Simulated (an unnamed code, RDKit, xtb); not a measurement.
# [C5H8FO2]+: which of the isomers drawn lies lowest?

Which of a sample of isomers of [C5H8FO2]+ (charge +1) is the most stable in the gas at 298.15 K, and what are its properties? The sample is small against all isomers, and the most stable one of this formula need not be in it.

Plan: many cheap relaxations first (GFN2-xTB), then density-functional screening, relaxation at PBE-D3(BJ)/def2-SVP, vibrations (at GFN2-xTB) and a final energy. The numbers are computed, not measured.

## 1. Drawing up candidates

Isomers were taken from a list of plausible structures; this is a sample, not all of them. That gives 4 candidates.

| label | SMILES | spin |
| --- | --- | --- |
| c314 | COCC[C@H](F)C#[O+] | singlet |
| c504 | CC(C)O[C@H](F)C#[O+] | singlet |
| c657 | FCC[C+]1OCCO1 | singlet |
| c932 | C[C+]1OC[C@](C)(F)O1 | singlet |

Candidates are built by distance geometry, with a force field where one applies, in up to four conformers (letters a to d).

## 2. First filter: tight binding

All 10 starts are relaxed the same way. One of them, c932a (taken from a list of plausible isomers, embedded by distance geometry and MMFF94), in full:

The input, start.xyz:

```xyz
16
c932a
C     -0.324925    -2.396108    -1.710161
C     -0.025880    -1.041243    -1.360418
C     -0.011819     1.135047    -1.329755
C      1.042510     0.622190    -0.427641
C      1.090148     1.375936     0.888024
F      2.264834     0.685643    -0.996928
O     -0.379422     0.054433    -2.170191
O      0.678896    -0.726154    -0.190583
H     -1.255048    -2.497082    -2.312381
H     -0.472630    -3.012915    -0.823986
H      0.519432    -2.824941    -2.294685
H     -0.920804     1.461677    -0.819876
H      0.335772     1.986807    -2.009892
H      0.151139     1.356305     1.429628
H      1.860569     0.958367     1.532739
H      1.330627     2.416290     0.699047
```

Command:

```
$ xtb start.xyz --gfn 2 --opt --chrg 1
```

The program printed (excerpt; [...] marks lines left out):

```text
* xtb version 6.7.1
[...]
          :  # basis functions                  40          :
[...]
          :  # electrons                        46          :
[...]
          :  Hamiltonian                  GFN2-xTB          :
[...]
          :  net charge                          1          :
          :  unpaired electrons                  0          :
[...]
   *** convergence criteria satisfied after 11 iterations ***
[...]
   *** GEOMETRY OPTIMIZATION CONVERGED AFTER 12 ITERATIONS ***
[...]
   *** convergence criteria satisfied after 3 iterations ***
[...]
         ::                     SUMMARY                     ::
         :::::::::::::::::::::::::::::::::::::::::::::::::::::
         :: total energy             -27.224166845022 Eh    ::
         :: gradient norm              0.000763786754 Eh/a0 ::
         :: HOMO-LUMO gap              4.157429431157 eV    ::
         ::.................................................::
         :: SCC energy               -27.470173794769 Eh    ::
         :: -> isotropic ES            0.131061311413 Eh    ::
         :: -> anisotropic ES         -0.000854884103 Eh    ::
         :: -> anisotropic XC         -0.000417290725 Eh    ::
         :: -> dispersion             -0.008496599900 Eh    ::
         :: repulsion energy           0.246006949747 Eh    ::
         :: add. restraining           0.000000000000 Eh    ::
         :: total charge               1.000000000000 e     ::
         :::::::::::::::::::::::::::::::::::::::::::::::::::::
[...]
        23        2.0000           -0.6434119             -17.5081 (HOMO)
        24                         -0.4906292             -13.3507 (LUMO)
[...]
     #   Z          covCN         q      C6AA      α(0)
     1   6          3.753    -0.165    23.766     6.952
     2   6          2.912     0.369    20.762     7.472
     3   6          3.796     0.028    20.110     6.385
     4   6          3.678     0.291    16.387     5.799
     5   6          3.753    -0.151    23.487     6.911
     6   9          0.787    -0.190    11.132     3.941
     7   8          1.706    -0.123    16.161     5.428
     8   8          1.704    -0.159    16.705     5.518
     9   1          0.925     0.149     1.399     1.850
    10   1          0.924     0.160     1.326     1.801
    11   1          0.924     0.178     1.217     1.725
    12   1          0.924     0.132     1.517     1.926
    13   1          0.924     0.147     1.413     1.859
    14   1          0.925     0.095     1.828     2.114
[...]
molecular dipole:
                 x           y           z       tot (Debye)
 q only:       -0.266      -0.674      -1.739
   full:       -0.342      -0.673      -1.793       4.944
molecular quadrupole (traceless):
[...]
          | TOTAL ENERGY              -27.224166845022 Eh   |
          | GRADIENT NORM               0.000763786754 Eh/α |
          | HOMO-LUMO GAP               4.157429431157 eV   |
           -------------------------------------------------
[...]
```

## 3. What the search left

10 of the 10 relaxations converged; 1 ended on a minimum already found. 9 distinct structures remain:

```csv
label,start,SMILES after,spin,energy (kcal/mol),note
c932a,drawn,C[C+]1OC[C@](C)(F)O1,singlet,0.0,
c657c,drawn,FCC[C+]1OCCO1,singlet,7.5,
c657b,drawn,FCC[C+]1OCCO1,singlet,7.6,
c657a,drawn,FCC[C+]1OCCO1,singlet,10.7,
c314c,drawn,C[O+]1CC[C@H](F)C1=O,singlet,37.9,bonds changed
c314a,drawn,COCC[C@H](F)C#[O+],singlet,69.9,
c314b,drawn,COCC[C@H](F)C#[O+],singlet,71.3,
c314d,drawn,COCC[C@H](F)C#[O+],singlet,71.4,
c504a,drawn,CC(C)O[C@H](F)C#[O+],singlet,76.3,
```

## 4. Single points on the low minima

A choice of the minima (the low ones first, few conformers of a pattern, up to a cap) and the lowest that fell apart get a single point at r2SCAN-D4/def2-SVP on the tight-binding geometry, and one at HF/STO-3G for comparison. The lowest singlets are also tried as triplets at the same geometry (label ending in t). Within 30 kcal/mol but not screened, among others: c657a. The first, c932a:

The input, input.yaml:

```yaml
crystal:
  periodic: [false, false, false]
  atoms:
    - {symbol: C, position_ang: [-0.344978, -2.396915, -1.651647]}
    - {symbol: C, position_ang: [-0.003618, -1.012905, -1.343682]}
    - {symbol: C, position_ang: [-0.013485, 1.200822, -1.439490]}
    - {symbol: C, position_ang: [1.076180, 0.731582, -0.444017]}
    - {symbol: C, position_ang: [1.041102, 1.293445, 0.953815]}
    - {symbol: F, position_ang: [2.299556, 0.902548, -1.002089]}
    - {symbol: O, position_ang: [-0.549949, -0.026175, -1.943299]}
    - {symbol: O, position_ang: [0.862258, -0.706399, -0.447066]}
    - {symbol: H, position_ang: [-1.287772, -2.453471, -2.191487]}
    - {symbol: H, position_ang: [-0.365754, -2.999499, -0.743222]}
    - {symbol: H, position_ang: [0.440905, -2.825384, -2.283356]}
    - {symbol: H, position_ang: [-0.818753, 1.772184, -0.971379]}
    - {symbol: H, position_ang: [0.413177, 1.771571, -2.269834]}
    - {symbol: H, position_ang: [0.075918, 1.117893, 1.419933]}
    - {symbol: H, position_ang: [1.820497, 0.822843, 1.549762]}
    - {symbol: H, position_ang: [1.238115, 2.362112, 0.909999]}
basis:
  gaussian: {orbitals: def2-SVP}
scf: {lower_state_search: "off"}
hamiltonian: {xc: {name: r2SCAN}, dispersion: d4}
total_charge: 1
```

Command:

```
$ dft run input.yaml --threads 4 --pin off --max-ram 7830MiB --events-out events.jsonl --progress --plain --runs-dir runs
```

The program printed (excerpt; [...] marks lines left out):

```text
Warning: RAYON_NUM_THREADS=4 ignored (pool sized by the plan → 4); use --threads N
Functional definition: r2SCAN
  name "r2SCAN"
[...]
1688 factors; their error is unknown
[...]
mean field -12104.06093893 eV, -444.8160350784 hartree, gradient 9.3e-6 eV, S^2 0.000000; 0 other end points of the search recorded, 0 dependent functions left out
reference -12104.06094923 eV, -444.8160354569 hartree; 31, 31 occupied and 121, 121 virtual orbitals, 1688 factors
Total energy: -12104.14404521 eV, -444.8190891781 hartree
Checks for a lower state left out: stability, starts, cluster_reference, orbital_swaps, neighbouring_geometries, increment
```

Wall time 1.8 s (4 threads of Arm Neoverse V2, shared host); peak memory 0.21 GiB.

Relative energies in kcal/mol, each column from its lowest structure that stays in one piece:

```csv
label,SMILES,spin,GFN2-xTB,HF/STO-3G,r2SCAN-D4/def2-SVP
c932a,C[C+]1OC[C@](C)(F)O1,singlet,0.0,0.0,0.0
c657c,FCC[C+]1OCCO1,singlet,7.5,11.5,15.5
c657b,FCC[C+]1OCCO1,singlet,7.6,11.5,15.6
c314c,C[O+]1CC[C@H](F)C1=O,singlet,37.9,28.2,38.3
c932at,C[C+]1OC[C@](C)(F)O1,triplet,–,–,137.1
c657ct,FCC[C+]1OCCO1,triplet,–,–,138.0
```

## 5. Relaxing the best candidates

3 candidates are relaxed at PBE-D3(BJ)/def2-SVP (chosen among the lowest in one piece, one conformer a pattern). The first, c932a:

The input, input.yaml:

```yaml
basis:
  gaussian:
    orbitals: def2-SVP
crystal:
  periodic: [false, false, false]
  atoms:
    - symbol: C
      position_ang: [-0.344978, -2.396915, -1.651647]
    - symbol: C
      position_ang: [-0.003618, -1.012905, -1.343682]
    - symbol: C
      position_ang: [-0.013485, 1.200822, -1.439490]
    - symbol: C
      position_ang: [1.076180, 0.731582, -0.444017]
    - symbol: C
      position_ang: [1.041102, 1.293445, 0.953815]
    - symbol: F
      position_ang: [2.299556, 0.902548, -1.002089]
    - symbol: O
      position_ang: [-0.549949, -0.026175, -1.943299]
    - symbol: O
      position_ang: [0.862258, -0.706399, -0.447066]
    - symbol: H
      position_ang: [-1.287772, -2.453471, -2.191487]
    - symbol: H
      position_ang: [-0.365754, -2.999499, -0.743222]
    - symbol: H
      position_ang: [0.440905, -2.825384, -2.283356]
    - symbol: H
      position_ang: [-0.818753, 1.772184, -0.971379]
    - symbol: H
      position_ang: [0.413177, 1.771571, -2.269834]
    - symbol: H
      position_ang: [0.075918, 1.117893, 1.419933]
    - symbol: H
      position_ang: [1.820497, 0.822843, 1.549762]
    - symbol: H
      position_ang: [1.238115, 2.362112, 0.909999]
total_charge: 1
hamiltonian:
  xc: {name: PBE}
  dispersion: d3bj
scf:
  lower_state_search: off
relax:
  f_tol: 0.006
```

Command:

```
$ dft run input.yaml --threads 4 --pin off --max-ram 7830MiB --events-out events.jsonl --progress --plain --runs-dir runs
```

The program printed (excerpt; [...] marks lines left out):

```text
Warning: RAYON_NUM_THREADS=4 ignored (pool sized by the plan → 4); use --threads N
[...]
Functional definition: PBE
  name "PBE"
[...]
1688 factors; their error is unknown
[...]
mean field -12096.72804113 eV, -444.5465560546 hartree, gradient 2.4e-6 eV, S^2 0.000000; 0 other end points of the search recorded, 0 dependent functions left out
[...]
reference -12096.72808089 eV, -444.5465575158 hartree; 31, 31 occupied and 121, 121 virtual orbitals, 1688 factors
relax step   1: F+E_penalty+E_count = -12097.06549410 eV  Δ(F+E_penalty+E_count) = +0.000e0 eV  max|allowed force component| = 1.247e0 eV/Å  Δτ_max = 0.0000 Å  (20 SCF iters, accepted)
[...]
relax step   3: F+E_penalty+E_count = -12097.17188306 eV  Δ(F+E_penalty+E_count) = -2.382e-2 eV  max|allowed force component| = 2.985e-1 eV/Å  Δτ_max = 0.0271 Å  (21 SCF iters, accepted)
[...]
Atom 7 at     0.765598    -0.725454    -0.363582 Å, force    -0.000741    -0.005085    -0.003745 eV/Å
Atom 8 at    -1.252891    -2.474836    -2.311197 Å, force     0.001443     0.002128     0.001261 eV/Å
Atom 9 at    -0.453733    -3.025733    -0.757043 Å, force     0.000286     0.000503     0.000123 eV/Å
Atom 10 at     0.513164    -2.847159    -2.246310 Å, force     0.000168    -0.000360    -0.000036 eV/Å
Atom 11 at    -0.894670     1.698141    -0.936515 Å, force    -0.001712    -0.000384     0.000455 eV/Å
Atom 12 at     0.384420     1.845171    -2.227211 Å, force    -0.000003     0.000702    -0.002928 eV/Å
Atom 13 at     0.110447     1.184164     1.462362 Å, force    -0.002977    -0.001398     0.000477 eV/Å
Atom 14 at     1.887043     0.850849     1.541407 Å, force     0.001487    -0.001654    -0.000134 eV/Å
Atom 15 at     1.295662     2.416089     0.890555 Å, force     0.000731    -0.000547    -0.003185 eV/Å
Dipole moment:    -0.514980    -0.142607    -0.016425 e Å
Checks for a lower state left out: stability, starts, cluster_reference, orbital_swaps, neighbouring_geometries, increment
```

Run time: 11 s. Hardware: 4 threads of Arm Neoverse V2, shared host; peak memory 0.2 GiB.

Energy change by step (eV): 0.0000, -0.0826, -0.1064, -0.1102, -0.1123, -0.1139, -0.1142, -0.1143, -0.1143.

After the run. Bond lengths: C1–C2 1.469 Å, C3–C4 1.540 Å, C4–C5 1.499 Å, C4–F6 1.351 Å, C2–O7 1.296 Å, C3–O7 1.464 Å, C2–O8 1.293 Å, C4–O8 1.517 Å, C1–H9 1.104 Å, C1–H10 1.107 Å, C1–H11 1.113 Å, C3–H12 1.106 Å, C3–H13 1.105 Å, C5–H14 1.106 Å, C5–H15 1.106 Å, C5–H16 1.108 Å. Some angles: C1–C2–O7 121.8°, C1–C2–O8 122.4°, O7–C2–O8 115.8°, C3–C4–C5 119.2°, C3–C4–F6 110.1°, C3–C4–O8 100.2°, C5–C4–F6 112.1°, C5–C4–O8 109.5°, F6–C4–O8 104.1°, C4–C3–O7 104.0°.

## 6. The relaxed candidates

```csv
label,spin,r2SCAN-D4/def2-SVP (kcal/mol),"PBE-D3(BJ)/def2-SVP, relaxed (kcal/mol)",time
c932a,singlet,0.0,0.0,11 s
c657c,singlet,15.5,14.9,12 s
c314c,singlet,38.3,34.7,14 s
```

c932a: Bond lengths: C1–C2 1.469 Å, C3–C4 1.540 Å, C4–C5 1.499 Å, C4–F6 1.351 Å, C2–O7 1.296 Å, C3–O7 1.464 Å, C2–O8 1.293 Å, C4–O8 1.517 Å, C1–H9 1.104 Å, C1–H10 1.107 Å, C1–H11 1.113 Å, C3–H12 1.106 Å, C3–H13 1.105 Å, C5–H14 1.106 Å, C5–H15 1.106 Å, C5–H16 1.108 Å. Some angles: C1–C2–O7 121.8°, C1–C2–O8 122.4°, O7–C2–O8 115.8°, C3–C4–C5 119.2°, C3–C4–F6 110.1°, C3–C4–O8 100.2°, C5–C4–F6 112.1°, C5–C4–O8 109.5°, F6–C4–O8 104.1°, C4–C3–O7 104.0°.

c657c: Bond lengths: C1–C2 1.542 Å, C2–C3 1.479 Å, C4–C5 1.542 Å, C1–F6 1.380 Å, C3–O7 1.293 Å, C4–O7 1.477 Å, C3–O8 1.290 Å, C5–O8 1.477 Å, C1–H9 1.111 Å, C1–H10 1.110 Å, C2–H11 1.112 Å, C2–H12 1.106 Å, C4–H13 1.106 Å, C4–H14 1.105 Å, C5–H15 1.106 Å, C5–H16 1.105 Å. Some angles: C1–C2–C3 109.7°, C2–C1–F6 107.9°, C2–C3–O7 121.9°, C2–C3–O8 122.1°, O7–C3–O8 116.0°, C4–C5–O8 102.7°, C5–C4–O7 102.7°, C3–O7–C4 109.2°, C3–O8–C5 109.3°, C1–C2–H11 109.8°.

c314c: Bond lengths: C2–C3 1.525 Å, C3–C4 1.520 Å, C4–C5 1.526 Å, C4–F6 1.382 Å, C1–O7 1.466 Å, C2–O7 1.481 Å, C5–O7 1.571 Å, C5–O8 1.170 Å, C1–H9 1.105 Å, C1–H10 1.106 Å, C1–H11 1.105 Å, C2–H12 1.105 Å, C2–H13 1.108 Å, C3–H14 1.109 Å, C3–H15 1.107 Å, C4–H16 1.109 Å. Some angles: C2–C3–C4 104.9°, C3–C2–O7 101.6°, C3–C4–C5 105.6°, C3–C4–F6 110.7°, C5–C4–F6 104.1°, C4–C5–O7 101.4°, C4–C5–O8 139.9°, O7–C5–O8 118.5°, C1–O7–C2 122.8°, C1–O7–C5 122.2°.

## 7. Are they minima? Harmonic frequencies

The lowest few in one piece go on as finalists. In this search the thermal terms come from GFN2-xTB at its own nearest minimum. The first, c932a:

The input, start.xyz:

```xyz
16
c932a
C     -0.347824    -2.424625    -1.680840
C     -0.024773    -1.032897    -1.339264
C     -0.024864     1.212888    -1.418045
C      1.066287     0.759458    -0.430938
C      1.081486     1.330858     0.954416
F      2.280528     0.822803    -1.019545
O     -0.502481    -0.035466    -2.015310
O      0.765598    -0.725454    -0.363582
H     -1.252891    -2.474836    -2.311197
H     -0.453733    -3.025733    -0.757043
H      0.513164    -2.847159    -2.246310
H     -0.894670     1.698141    -0.936515
H      0.384420     1.845171    -2.227211
H      0.110447     1.184164     1.462362
H      1.887043     0.850849     1.541407
H      1.295662     2.416089     0.890555
```

Command:

```
$ xtb start.xyz --gfn 2 --ohess tight --chrg 1
```

The program printed (excerpt; [...] marks lines left out):

```text
* xtb version 6.7.1
[...]
          :  # basis functions                  40          :
[...]
          :  # electrons                        46          :
[...]
          :  Hamiltonian                  GFN2-xTB          :
[...]
          :  net charge                          1          :
          :  unpaired electrons                  0          :
[...]
   *** convergence criteria satisfied after 11 iterations ***
[...]
   *** GEOMETRY OPTIMIZATION CONVERGED AFTER 11 ITERATIONS ***
[...]
   *** convergence criteria satisfied after 3 iterations ***
[...]
         ::                     SUMMARY                     ::
         :::::::::::::::::::::::::::::::::::::::::::::::::::::
         :: total energy             -27.224168769639 Eh    ::
         :: gradient norm              0.000153476943 Eh/a0 ::
         :: HOMO-LUMO gap              4.155318351651 eV    ::
         ::.................................................::
         :: SCC energy               -27.470070444391 Eh    ::
         :: -> isotropic ES            0.131077622519 Eh    ::
         :: -> anisotropic ES         -0.000865813406 Eh    ::
         :: -> anisotropic XC         -0.000402810055 Eh    ::
         :: -> dispersion             -0.008496516269 Eh    ::
         :: repulsion energy           0.245901674752 Eh    ::
         :: add. restraining           0.000000000000 Eh    ::
         :: total charge               1.000000000000 e     ::
         :::::::::::::::::::::::::::::::::::::::::::::::::::::
[...]
        23        2.0000           -0.6434319             -17.5087 (HOMO)
        24                         -0.4907266             -13.3533 (LUMO)
[...]
molecular dipole:
                 x           y           z       tot (Debye)
 q only:       -0.268      -0.677      -1.731
   full:       -0.343      -0.677      -1.784       4.927
molecular quadrupole (traceless):
[...]
          | TOTAL ENERGY              -27.224168769640 Eh   |
          | TOTAL ENTHALPY            -27.091031576749 Eh   |
          | TOTAL FREE ENERGY         -27.133080541038 Eh   |
          | GRADIENT NORM               0.000153505204 Eh/α |
[...]
```

## 8. Thermal terms of the finalists

As xtb prints them, at 298.15 K, with its own treatment of low modes:

```
label                SMILES     spin  lowest mode (cm⁻¹)  zero-point (kcal/mol)  G − E (kcal/mol)
c932a  C[C+]1OC[C@](C)(F)O1  singlet                  61                   77.8              57.2
c657c         FCC[C+]1OCCO1  singlet                  20                   79.1              58.4
c314c  C[O+]1CC[C@H](F)C1=O  singlet                  65                   78.2              57.7
```

## 9. The final energy

Each finalist gets a single point at CCSD(T)/def2-SVP + MP2/def2-TZVPP - MP2/def2-SVP.

c932a, CCSD(T)/def2-SVP:

The input, input.yaml:

```yaml
crystal:
  periodic: [false, false, false]
  atoms:
    - {symbol: C, position_ang: [-0.347824, -2.424625, -1.680840]}
    - {symbol: C, position_ang: [-0.024773, -1.032897, -1.339264]}
    - {symbol: C, position_ang: [-0.024864, 1.212888, -1.418045]}
    - {symbol: C, position_ang: [1.066287, 0.759458, -0.430938]}
    - {symbol: C, position_ang: [1.081486, 1.330858, 0.954416]}
    - {symbol: F, position_ang: [2.280528, 0.822803, -1.019545]}
    - {symbol: O, position_ang: [-0.502481, -0.035466, -2.015310]}
    - {symbol: O, position_ang: [0.765598, -0.725454, -0.363582]}
    - {symbol: H, position_ang: [-1.252891, -2.474836, -2.311197]}
    - {symbol: H, position_ang: [-0.453733, -3.025733, -0.757043]}
    - {symbol: H, position_ang: [0.513164, -2.847159, -2.246310]}
    - {symbol: H, position_ang: [-0.894670, 1.698141, -0.936515]}
    - {symbol: H, position_ang: [0.384420, 1.845171, -2.227211]}
    - {symbol: H, position_ang: [0.110447, 1.184164, 1.462362]}
    - {symbol: H, position_ang: [1.887043, 0.850849, 1.541407]}
    - {symbol: H, position_ang: [1.295662, 2.416089, 0.890555]}
basis:
  gaussian:
    orbitals: def2-SVP
total_charge: 1
correlation:
  method: ccsd_t
  frozen_orbitals: {F: 1, H: 0, C: 1, O: 1}
```

Command:

```
$ dft run input.yaml --threads 4 --pin off --max-ram 7830MiB --events-out events.jsonl --progress --plain --runs-dir runs
```

The program printed (excerpt; [...] marks lines left out):

```text
Warning: RAYON_NUM_THREADS=4 ignored (pool sized by the plan → 4); use --threads N
Functional definition: HF
  name "HF"
[...]
1538 factors; integrals over basis functions are off by at most 1.2e-3 eV
[...]
mean field -12043.41056421 eV, -442.5871749180 hartree, gradient 9.5e-7 eV, S^2 0.000000; 0 other end points of the search recorded, 0 dependent functions left out
8 core orbitals not correlated: weight in the atoms' cores, before any rotation towards them, 1.000 or more for the frozen orbitals, at most 0.000 for the correlated occupied ones
reference -12043.41056421 eV, -442.5871749180 hartree; 23, 23 occupied and 121, 121 virtual orbitals, 1538 factors
second order -32.92903999 eV of doubles, -0.00000000 eV of singles
cycle   1  -33.41925021 eV  change   -4.9e-1 eV  update   1.4e-1
[...]
cycle  10  -34.52293938 eV  change   -4.8e-5 eV  update   1.9e-5
perturbative correction -1.08032127 eV, -0.0397010742 hartree
Total energy: -12079.01382486 eV, -443.8955706141 hartree
```

Run time: 46 s. Hardware: 4 threads of Arm Neoverse V2, shared host; peak memory 1.6 GiB.

[end of part 1 of 2]
